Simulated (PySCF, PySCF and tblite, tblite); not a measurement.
# C6H9F: telling isomers apart by computed NMR, part 3 of 4

PySCF and tblite. Atoms count from 0. Earlier steps stand in the parts before.

## Step 15: Couplings, isomer A, conformer 3: B3LYP/pcJ-1+pcSseg-1

The job: settings as JSON, then the geometry in Å.

```
{"job": {"xc": "B3LYP", "basis": {"default": "pcSseg-1", "H": "pcJ-1", "F": "pcJ-1"}, "nuclei": ["H", "F", "P", "Si", "B"], "kind": "j"}, "charge": 0, "multiplicity": 1}
C      2.893723    -0.706625     0.429144
C      2.258515    -0.105944    -0.589887
C      0.923984     0.480526    -0.604832
C      0.036679     0.563113     0.398841
F      0.332362     0.060064     1.606307
C     -1.323499     1.165888     0.356666
C     -2.430252     0.171871     0.697642
H      3.902456    -1.102010     0.288734
H      2.439472    -0.821193     1.414087
H      2.788525    -0.034684    -1.546500
H      0.590507     0.915206    -1.549131
H     -1.350353     2.004000     1.076559
H     -1.480914     1.600571    -0.641293
H     -2.270478    -0.263982     1.694512
H     -2.458424    -0.652486    -0.030928
H     -3.413236     0.665144     0.695991
```

Output:

```text
coarse grid: 13184 points
cycle   1  E = -333.7168306189  dE =  6.608e-01  |g| = 5.973e-01  |ddm| = 3.196e+00
cycle   2  E = -333.6468045315  dE =  7.003e-02  |g| = 8.438e-01  |ddm| = 1.077e+00
cycle   3  E = -333.7915129661  dE = -1.447e-01  |g| = 1.279e-01  |ddm| = 6.750e-01
cycle   4  E = -333.7954242776  dE = -3.911e-03  |g| = 4.695e-02  |ddm| = 1.539e-01
cycle   5  E = -333.7959574134  dE = -5.331e-04  |g| = 1.462e-02  |ddm| = 4.700e-02
cycle   6  E = -333.7959958565  dE = -3.844e-05  |g| = 4.725e-03  |ddm| = 1.435e-02
cycle   7  E = -333.7960002789  dE = -4.422e-06  |g| = 9.525e-04  |ddm| = 4.213e-03
final grid: 127200 points
cycle   8  E = -333.8548111897  dE = -7.019e-05  |g| = 7.139e-03  |ddm| = 2.786e-02
cycle   9  E = -333.8548011016  dE =  1.009e-05  |g| = 1.016e-02  |ddm| = 1.239e-02
cycle  10  E = -333.8548222705  dE = -2.117e-05  |g| = 1.388e-03  |ddm| = 7.921e-03
cycle  11  E = -333.8548226466  dE = -3.761e-07  |g| = 3.025e-04  |ddm| = 1.265e-03
cycle  12  E = -333.8548226626  dE = -1.603e-08  |g| = 1.769e-04  |ddm| = 3.546e-04
cycle  13  E = -333.8548226700  dE = -7.381e-09  |g| = 2.447e-05  |ddm| = 1.467e-04
cycle  14  E = -333.8548226701  dE = -1.220e-10  |g| = 8.606e-06  |ddm| = 2.448e-05
converged SCF energy = -333.8548226701

Indirect spin-spin couplings (Hz)
  i      j    bonds     total        FC       PSO       DSO        SD
  4 F    7 H    5      1.845     1.211     1.307    -0.926     0.252
  4 F    8 H    5     -0.266     1.941    -4.534     2.057     0.270
  4 F    9 H    4     -0.995     0.390     0.689    -1.451    -0.624
  4 F   10 H    3     35.011    41.774    -5.037    -2.212     0.486
  4 F   11 H    3      0.719    -0.082     1.011    -0.123    -0.086
  4 F   12 H    3     38.392    40.706    -0.421    -2.043     0.151
  4 F   13 H    4      0.947     1.009    -1.098     1.072    -0.036
  7 H    8 H    2      1.798     1.883     3.210    -3.295         -
  7 H    9 H    3     13.275    13.713     0.030    -0.468         -
  7 H   10 H    4      0.193     0.493     1.335    -1.636         -
  7 H   11 H    6     -1.968    -1.797     0.769    -0.940         -
  7 H   12 H    6     -0.206    -0.028     0.774    -0.952         -
  7 H   15 H    7     -0.233    -0.096     0.674    -0.810         -
  8 H    9 H    3     19.113    19.988     2.223    -3.099         -
  8 H   10 H    4     -1.327    -0.956     1.416    -1.787         -
  8 H   11 H    6     -1.831    -1.729     0.537    -0.638         -
  8 H   12 H    6     -0.226    -0.046     0.793    -0.973         -
  8 H   15 H    7     -0.202    -0.089     0.628    -0.741         -
  9 H   10 H    3      8.735     8.721    -0.092     0.105         -
  9 H   11 H    5      0.792     0.964     0.894    -1.066         -
  9 H   13 H    6     -0.174    -0.019     0.742    -0.897         -
 10 H   11 H    4     -2.191    -2.020     0.780    -0.951         -
 10 H   12 H    4      0.662     0.383    -1.722     2.000         -
 11 H   12 H    2    -15.687   -15.658     1.882    -1.911         -
 11 H   13 H    3      4.224     4.314     0.335    -0.426         -
 11 H   14 H    3     16.299    16.687     2.363    -2.750         -
 11 H   15 H    3      4.587     4.677     0.284    -0.373         -
 12 H   13 H    3     16.785    17.175     2.350    -2.740         -
 12 H   14 H    3      4.369     4.475     0.347    -0.453         -
 12 H   15 H    3      3.833     3.956     0.401    -0.523         -
 13 H   14 H    2    -14.036   -13.908     2.239    -2.367         -
 13 H   15 H    2    -14.477   -14.335     2.366    -2.508         -
 14 H   15 H    2    -13.915   -13.749     2.414    -2.579         -
```

Wall time 39 s (1 thread of Arm Neoverse V1, shared host); peak memory 1.1 GiB.

Key values: HOMO -6.19 eV, LUMO -0.98 eV; dipole 1.61 D.

## Step 16: Boltzmann average, isomer A: properties at PBE0/pcSseg-1 in chloroform

The job: settings as JSON, then the geometry in Å.

```
{"job": {"study": "conf", "smiles": "C=C/C=C(\\F)CC", "search": {"seed": 8529, "n_embed": 90, "ff_keep": 18, "window": 2.5, "nmax": 4, "temps": [250, 298.15, 350], "t_ref": 298.15, "order": 0.0005, "geom": true}, "level": {"nmr": {"xc": "PBE0", "basis": "pcSseg-1", "solvent": "chloroform"}, "sp": {"xc": "PBE0", "basis": "def2-TZVP", "solvent": "chloroform"}, "j": {"xc": "B3LYP", "basis": {"default": "pcSseg-1", "H": "pcJ-1", "F": "pcJ-1"}, "nuclei": ["H", "F", "P", "Si", "B"], "top": 4}}, "kind": "conf"}, "charge": 0, "multiplicity": 1}
C      3.380450     0.161496     0.227216
C      2.171302    -0.388672     0.043787
C      0.917357     0.272716     0.346669
C     -0.293029    -0.275521     0.158035
F     -0.383307    -1.522470    -0.331061
C     -1.624528     0.327657     0.432078
C     -2.464654    -0.491713     1.407479
H      4.295309    -0.381660    -0.019934
H      3.492547     1.172875     0.630843
H      2.096780    -1.401874    -0.363269
H      0.945369     1.287676     0.751960
H     -1.471491     1.350560     0.806043
H     -2.164372     0.417841    -0.528042
H     -2.612035    -1.514595     1.031275
H     -3.455228    -0.035455     1.549001
H     -1.974517    -0.560678     2.390657
```

Output:

```text
conformer  sym    E(xTB)   E(DFT)   G(298.15 K)  weight  dipole/D
    1     C1      0.073    0.274    0.000   0.5786    1.888
    2     Cs      0.000    0.000    0.192   0.4181    2.039
    3     C1      2.365    3.286    3.061   0.0033    2.040

mean shielding (ppm) by class
class atoms           250 K   298.15 K      350 K
  0 C  0             63.715      63.69     63.658
  1 C  1             47.285     47.281      47.28
  2 C  2             72.952     72.895     72.864
  3 C  3             12.011     12.027     12.031
  4 F  4            279.102    279.355    279.525
  5 C  5            156.074    156.012    155.962
  6 C  6            173.158    173.072    173.004
  7 H  7             25.944     25.942     25.941
  8 H  8             25.863     25.862     25.859
  9 H  9             24.404     24.407     24.411
 10 H  10            25.868     25.865     25.864
 11 H  11,12         28.969     28.971     28.972
 12 H  13,14,15       30.11     30.108     30.107
```

It took 3.9 min on 1 thread of Arm Neoverse V1, shared host. This counts the runs that the step sums up.

The search (ETKDG and KDG, MMFF94s, GFN2-xTB) embedded 90 structures, kept 5 distinct ones after the force field and 4 after xTB; 3 were carried on (window 2.5 kcal/mol at the search's own energies). Energies: PBE0/def2-TZVP in chloroform with D3(BJ).

The conformers at 298 K:

```tsv
no.	group	mirror pair	ΔE xTB	ΔE DFT	ΔG	weight (%)	μ (D)	C0–C1–C2–C3 (°)	F4–C3–C5–C6 (°)	A, B, C (GHz)
1	C1	yes	0.07	0.27	0.00	57.9	1.89	180	58	6.87, 1.27, 1.14
2	Cs	no	0.00	0.00	0.19	41.8	2.04	-180	-180	4.45, 1.52, 1.15
3	C1	yes	2.37	3.29	3.06	0.3	2.04	1	-59	6.39, 1.45, 1.28
```

Energies in kcal/mol. ΔG holds xTB vibrations and rotation, symmetry numbers and mirror pairs.

Weights (%) by temperature:

```tsv
no.	250 K	298 K	350 K
1	55.5	57.9	59.4
2	44.3	41.8	39.8
3	0.1	0.3	0.7
```

How the weights hang on the way they are made:

```tsv
scheme	1	2	3	mean μ (D)
DFT free energy	58	42	0	1.95
DFT energy, symmetry counted	56	44	0	1.96
DFT energy alone	39	61	0	1.98
xTB energy, symmetry counted	63	36	1	1.94
xTB free energy	65	34	1	1.94
lowest conformer only	100	0	0	1.89
equal weights	33	33	33	1.99
conformers found from three starts alone	100	0	0	1.89
```

Shifts against references run at the same level (19F CFCl3 179.6, 13C TMS 185.2, 1H TMS 31.25 ppm of shielding), by class of atoms, at 298 K:

```tsv
atoms	environment	no. 1	no. 2	no. 3	average
C3	fully substituted alkene carbon	172.7	173.7	176.8	173.1
C1	alkene CH	138.0	137.8	137.3	137.9
C0	terminal =CH2 carbon	121.7	121.2	127.4	121.5
C2	alkene CH	113.5	110.7	107.1	112.3
C5	allylic sp3 CH2	30.1	27.8	31.3	29.2
C6	methyl carbon	13.5	10.1	13.8	12.1
H9	hydrogen on an alkene CH	6.82	6.88	6.04	6.84
H8	hydrogen on a terminal =CH2 carbon	5.38	5.39	6.12	5.39
H10	hydrogen on an alkene CH	5.45	5.30	5.09	5.38
H7	hydrogen on a terminal =CH2 carbon	5.31	5.30	5.71	5.30
H11, H12	hydrogen on an allylic sp3 CH2	2.25	2.31	2.26	2.28
H13, H14, H15	hydrogen on a methyl carbon	1.17	1.09	1.19	1.14
F4	vinylic fluorine	-104.4	-93.4	-92.3	-99.7
```

Couplings (Hz, B3LYP/pcJ-1+pcSseg-1; one pair named for each class), from conformers that hold 100 % of the weight:

```tsv
pair	bonds	no. 1	no. 2	no. 3	average
H11–H12	2	-15.8	-22.6	-15.7	-18.6
H13–H14	2	-14.2	-14.4	-14.1	-14.2
H7–H8	2	1.8	1.8	1.8	1.8
F4–H10	3	27.9	29.7	35.0	28.6
H8–H9	3	18.2	18.2	19.1	18.2
H9–H10	3	11.9	11.9	8.7	11.9
H7–H9	3	11.8	11.8	13.3	11.8
F4–H11	3	18.8	1.1	19.6	11.4
H11–H13	3	8.3	8.3	8.3	8.3
F4–H9	4	2.1	2.0	-1.0	2.0
H10–H11	4	-0.8	-2.5	-0.8	-1.5
H7–H10	4	-1.2	-1.2	0.2	-1.2
H8–H10	4	-0.7	-0.7	-1.3	-0.7
```

Effective distances for nuclear Overhauser effects, ⟨r⁻⁶⟩^(−1/6) over all pairs of two classes (Å): H7···H8 1.87; H7···H9 2.45; H8···H10 2.55; H11···H13 2.63; H10···H11 2.86; H10···H13 2.96; H8···H9 3.09; H9···H10 3.12.

## Step 17: GFN2-xTB relaxation, isomer B, conformer 1

The job: settings as JSON, then the geometry in Å.

```
{"job": {"xc": "GFN2-xTB", "basis": "xTB", "kind": "relax"}, "charge": 0, "multiplicity": 1}
C      3.007500     0.405500     0.082500
C      1.666100     0.350900    -0.083100
C      0.920600    -0.860300     0.177400
C     -0.414200    -1.010600     0.020500
F     -0.904600    -2.246900     0.342000
C     -1.415000    -0.006600    -0.459700
C     -2.236300     0.553700     0.687000
H      3.540100     1.338000    -0.105100
H      3.591000    -0.450100     0.404400
H      1.141600     1.240900    -0.388600
H      1.469600    -1.722800     0.524700
H     -0.936000     0.813700    -0.995700
H     -2.080400    -0.495400    -1.167100
H     -1.601000     1.074200     1.412900
H     -2.775400    -0.237900     1.220100
H     -2.981400     1.262500     0.324600
```

Output:

```text
step      E/eV     max force
  0    -601.79807    1.394
  1    -601.83056    0.961
  2    -601.84879    0.360
  3    -601.85657    0.252
  4    -601.86159    0.147
  5    -601.86370    0.114
  6    -601.86515    0.110
  7    -601.86594    0.109
  8    -601.86646    0.066
  9    -601.86681    0.043
 10    -601.86705    0.051
 11    -601.86723    0.039
 12    -601.86723    0.039
 13    -601.86730    0.033
 14    -601.86741    0.026
 15    -601.86747    0.028
 16    -601.86758    0.025
 17    -601.86766    0.023
 18    -601.86776    0.026
 19    -601.86785    0.031
 20    -601.86794    0.022
 21    -601.86801    0.022
 22    -601.86808    0.026
 23    -601.86817    0.027
 24    -601.86826    0.026
 25    -601.86833    0.021
 26    -601.86839    0.020
 27    -601.86844    0.019
 28    -601.86849    0.018
 29    -601.86855    0.019
 30    -601.86859    0.015
 31    -601.86863    0.016
 32    -601.86865    0.011
 33    -601.86867    0.011
 34    -601.86869    0.011
 35    -601.86871    0.013
 36    -601.86873    0.013
 37    -601.86875    0.012
 38    -601.86878    0.014
 39    -601.86882    0.020
 40    -601.86887    0.026
 41    -601.86894    0.026
 42    -601.86902    0.021
 43    -601.86907    0.017
 44    -601.86911    0.014
 45    -601.86915    0.015
 46    -601.86919    0.015
 47    -601.86923    0.020
 48    -601.86928    0.021
 49    -601.86934    0.020
 50    -601.86939    0.017
 51    -601.86943    0.017
 52    -601.86946    0.016
 53    -601.86949    0.015
 54    -601.86951    0.016
 55    -601.86954    0.013
 56    -601.86956    0.015
 57    -601.86958    0.013
 58    -601.86960    0.014
 59    -601.86963    0.020
 60    -601.86966    0.018
 61    -601.86968    0.012
 62    -601.86969    0.008
 63    -601.86970    0.008
 64    -601.86972    0.010
 65    -601.86973    0.013
 66    -601.86976    0.011
 67    -601.86978    0.012
 68    -601.86980    0.012
 69    -601.86983    0.017
 70    -601.86987    0.020
 71    -601.86993    0.019
 72    -601.86998    0.017
 73    -601.87003    0.018
 74    -601.87008    0.020
 75    -601.87016    0.022
 76    -601.87025    0.027
 77    -601.87035    0.034
 78    -601.87045    0.030
 79    -601.87054    0.022
 80    -601.87062    0.020
 81    -601.87068    0.019
 82    -601.87074    0.027
 83    -601.87079    0.021
 84    -601.87087    0.025
 85    -601.87092    0.018
 86    -601.87098    0.016
 87    -601.87104    0.018
 88    -601.87108    0.016
 89    -601.87112    0.014
 90    -601.87115    0.013
 91    -601.87118    0.014
 92    -601.87121    0.010
 93    -601.87122    0.007
 94    -601.87123    0.007
 95    -601.87125    0.011
 96    -601.87127    0.010
 97    -601.87128    0.009
 98    -601.87129    0.009
 99    -601.87131    0.009
100    -601.87133    0.014
101    -601.87137    0.016
102    -601.87142    0.019
103    -601.87147    0.017
104    -601.87151    0.016
105    -601.87157    0.020
106    -601.87164    0.022
107    -601.87170    0.019
108    -601.87175    0.015
109    -601.87178    0.013
110    -601.87182    0.018
111    -601.87185    0.016
112    -601.87187    0.011
113    -601.87188    0.009
114    -601.87188    0.007
115    -601.87189    0.005
116    -601.87190    0.003
```

Relaxing gained 0.074 eV and moved the atoms by 0.19 Å on average (rms).

## Step 18: DFT optimisation, isomer B, start 1: PBE0-D3(BJ)/def2-SVP

The job: settings as JSON, then the geometry in Å.

```
{"job": {"kind": "geom", "xc": "PBE0", "basis": "def2-SVP", "d3": "d3bj", "grid": 1, "maxiter": 40}, "charge": 0, "multiplicity": 1}
C      2.901119     0.469150     0.197444
C      1.600681     0.341861    -0.047862
C      0.885730    -0.899567     0.122442
C     -0.217444    -1.245930    -0.540653
F     -0.780169    -2.447733    -0.248451
C     -0.991076    -0.482831    -1.565158
C     -2.061399     0.390983    -0.903920
H      3.415669     1.404805     0.065230
H      3.494628    -0.361134     0.542688
H      1.031190     1.195775    -0.386898
H      1.284485    -1.594717     0.848639
H     -0.314864     0.138311    -2.152777
H     -1.472584    -1.199347    -2.234189
H     -1.599344     1.118043    -0.239991
H     -2.742883    -0.224092    -0.321017
H     -2.633991     0.921005    -1.661009
```

Output:

```text
step      E/eV     max force
  0     -9067.89726   0.9553
  1     -9067.98894   0.2887
  2     -9068.01703   0.3014
  3     -9068.03145   0.3699
  4     -9068.03989   0.2748
  5     -9068.03071   0.7835
  6     -9068.04974   0.2395
  7     -9068.05871   0.1124
  8     -9068.05937   0.3928
  9     -9068.06501   0.1832
 10     -9068.06603   0.1665
 11     -9068.06790   0.1153
 12     -9068.06848   0.1343
 13     -9068.06877   0.0548
 14     -9068.06901   0.0502
 15     -9068.06929   0.0477
 16     -9068.06966   0.0259
 17     -9068.07006   0.0498
 18     -9068.07049   0.0513
 19     -9068.07063   0.0333
 20     -9068.07067   0.0211
```

It took 2.8 min on 1 thread of Arm Neoverse V1, shared host; peak memory 0.74 GiB.

Relaxing gained 0.173 eV and moved the atoms by 0.40 Å on average (rms).

## Step 19: Shieldings, isomer B, conformer 1: PBE0/pcSseg-1 in chloroform

The job: settings as JSON, then the geometry in Å.

```
{"job": {"xc": "PBE0", "basis": "pcSseg-1", "solvent": "chloroform", "kind": "nmr", "pop": false}, "charge": 0, "multiplicity": 1}
C      3.073196     0.409292     0.255035
C      1.855927     0.229045    -0.279449
C      0.975407    -0.873170     0.054320
C     -0.245669    -1.086822    -0.460806
F     -0.933920    -2.156596    -0.033250
C     -1.012630    -0.296061    -1.460570
C     -2.324515     0.248964    -0.902163
H      3.698525     1.257858    -0.031167
H      3.480827    -0.287541     0.993758
H      1.496751     0.957784    -1.014303
H      1.327460    -1.604279     0.788762
H     -0.383103     0.520213    -1.840742
H     -1.224189    -0.957214    -2.320009
H     -2.139574     0.947473    -0.071741
H     -2.955982    -0.567325    -0.522571
H     -2.888764     0.782961    -1.680587
```

Output:

```text
coarse grid: 13184 points
cycle   1  E = -333.3347598431  dE =  7.260e-01  |g| = 5.355e-01  |ddm| = 3.512e+00
cycle   2  E = -333.2943505471  dE =  4.041e-02  |g| = 7.091e-01  |ddm| = 8.445e-01
cycle   3  E = -333.3942263042  dE = -9.988e-02  |g| = 9.681e-02  |ddm| = 5.135e-01
cycle   4  E = -333.3964565852  dE = -2.230e-03  |g| = 3.467e-02  |ddm| = 1.098e-01
cycle   5  E = -333.3967380386  dE = -2.815e-04  |g| = 1.005e-02  |ddm| = 3.197e-02
cycle   6  E = -333.3967579325  dE = -1.989e-05  |g| = 2.950e-03  |ddm| = 9.322e-03
cycle   7  E = -333.3967597124  dE = -1.780e-06  |g| = 6.438e-04  |ddm| = 2.482e-03
final grid: 127200 points
cycle   8  E = -333.4449997030  dE = -3.140e-05  |g| = 8.245e-03  |ddm| = 2.829e-02
cycle   9  E = -333.4449938848  dE =  5.818e-06  |g| = 1.022e-02  |ddm| = 1.387e-02
cycle  10  E = -333.4450161453  dE = -2.226e-05  |g| = 1.261e-03  |ddm| = 7.702e-03
cycle  11  E = -333.4450164009  dE = -2.557e-07  |g| = 1.749e-04  |ddm| = 9.549e-04
cycle  12  E = -333.4450164050  dE = -4.097e-09  |g| = 9.532e-05  |ddm| = 1.957e-04
cycle  13  E = -333.4450164073  dE = -2.280e-09  |g| = 1.975e-05  |ddm| = 9.078e-05
cycle  14  E = -333.4450164074  dE = -8.811e-11  |g| = 7.142e-06  |ddm| = 1.953e-05
converged SCF energy = -333.4450164074

GIAO shielding tensors (ppm)
atom      isotropic    diamagn.    paramagn.     s11        s22        s33       span
  0 C       62.043     252.984    -190.940    -46.572     73.868    158.834    205.405
  1 C       45.725     256.637    -210.911    -73.036     48.871    161.342    234.377
  2 C       70.876     257.234    -186.359    -11.796     86.126    138.296    150.092
  3 C        9.108     254.873    -245.765    -90.860     48.852     69.331    160.190
  4 F      278.829     478.543    -199.714    188.153    279.955    368.379    180.227
  5 C      159.984     249.618     -89.634    146.747    161.977    171.228     24.481
  6 C      171.899     246.887     -74.988    160.453    169.181    186.064     25.611
  7 H       25.887      28.438      -2.551     23.148     24.821     29.692      6.544
  8 H       25.796      29.893      -4.096     22.883     24.839     29.668      6.785
  9 H       24.697      32.910      -8.213     21.969     22.412     29.709      7.740
 10 H       25.383      32.645      -7.262     23.166     23.711     29.273      6.106
 11 H       28.659      32.057      -3.399     23.880     28.296     33.800      9.920
 12 H       29.074      28.351       0.722     24.894     27.391     34.935     10.041
 13 H       30.353      30.423      -0.069     26.292     28.608     36.160      9.869
 14 H       29.847      28.916       0.931     25.130     29.053     35.357     10.227
 15 H       30.081      27.559       2.522     25.855     27.201     37.188     11.333
```

Wall time 17 s (1 thread of Arm Neoverse V1, shared host); peak memory 1.1 GiB.

This run: HOMO -6.44 eV, LUMO -0.67 eV; dipole 1.71 D.

## Step 20: Single-point energy, isomer B, conformer 1: PBE0/def2-TZVP in chloroform

Changed since step 19:

```diff
@@ -1,2 +1,2 @@
-{"job": {"xc": "PBE0", "basis": "pcSseg-1", "solvent": "chloroform", "kind": "nmr", "pop": false}, "charge": 0, "multiplicity": 1}
+{"job": {"xc": "PBE0", "basis": "def2-TZVP", "solvent": "chloroform", "kind": "sp"}, "charge": 0, "multiplicity": 1}
 C      3.073196     0.409292     0.255035
```

Output:

```text
coarse grid: 13184 points
cycle   1  E = -333.5538370520  dE =  7.169e-01  |g| = 5.625e-01  |ddm| = 3.021e+00
cycle   2  E = -333.5107725377  dE =  4.306e-02  |g| = 7.439e-01  |ddm| = 9.330e-01
cycle   3  E = -333.6174463724  dE = -1.067e-01  |g| = 1.026e-01  |ddm| = 5.296e-01
cycle   4  E = -333.6198070451  dE = -2.361e-03  |g| = 4.053e-02  |ddm| = 1.124e-01
cycle   5  E = -333.6201988008  dE = -3.918e-04  |g| = 1.119e-02  |ddm| = 3.683e-02
cycle   6  E = -333.6202228803  dE = -2.408e-05  |g| = 3.352e-03  |ddm| = 1.009e-02
cycle   7  E = -333.6202251554  dE = -2.275e-06  |g| = 6.929e-04  |ddm| = 2.886e-03
final grid: 127200 points
cycle   8  E = -333.6087663124  dE = -7.104e-05  |g| = 8.023e-03  |ddm| = 7.826e-02
cycle   9  E = -333.6087617193  dE =  4.593e-06  |g| = 9.424e-03  |ddm| = 1.166e-02
cycle  10  E = -333.6087813046  dE = -1.959e-05  |g| = 1.332e-03  |ddm| = 6.712e-03
cycle  11  E = -333.6087815576  dE = -2.530e-07  |g| = 2.927e-04  |ddm| = 1.323e-03
cycle  12  E = -333.6087815709  dE = -1.333e-08  |g| = 1.018e-04  |ddm| = 2.560e-04
cycle  13  E = -333.6087815734  dE = -2.506e-09  |g| = 2.642e-05  |ddm| = 9.366e-05
cycle  14  E = -333.6087815735  dE = -1.595e-10  |g| = 9.239e-06  |ddm| = 2.341e-05
converged SCF energy = -333.6087815735
```

It took 20 s on 1 thread of Arm Neoverse V1, shared host; peak memory 1.1 GiB.

In short: HOMO -6.41 eV, LUMO -0.66 eV; dipole 1.68 D.

[end of part 3 of 4]
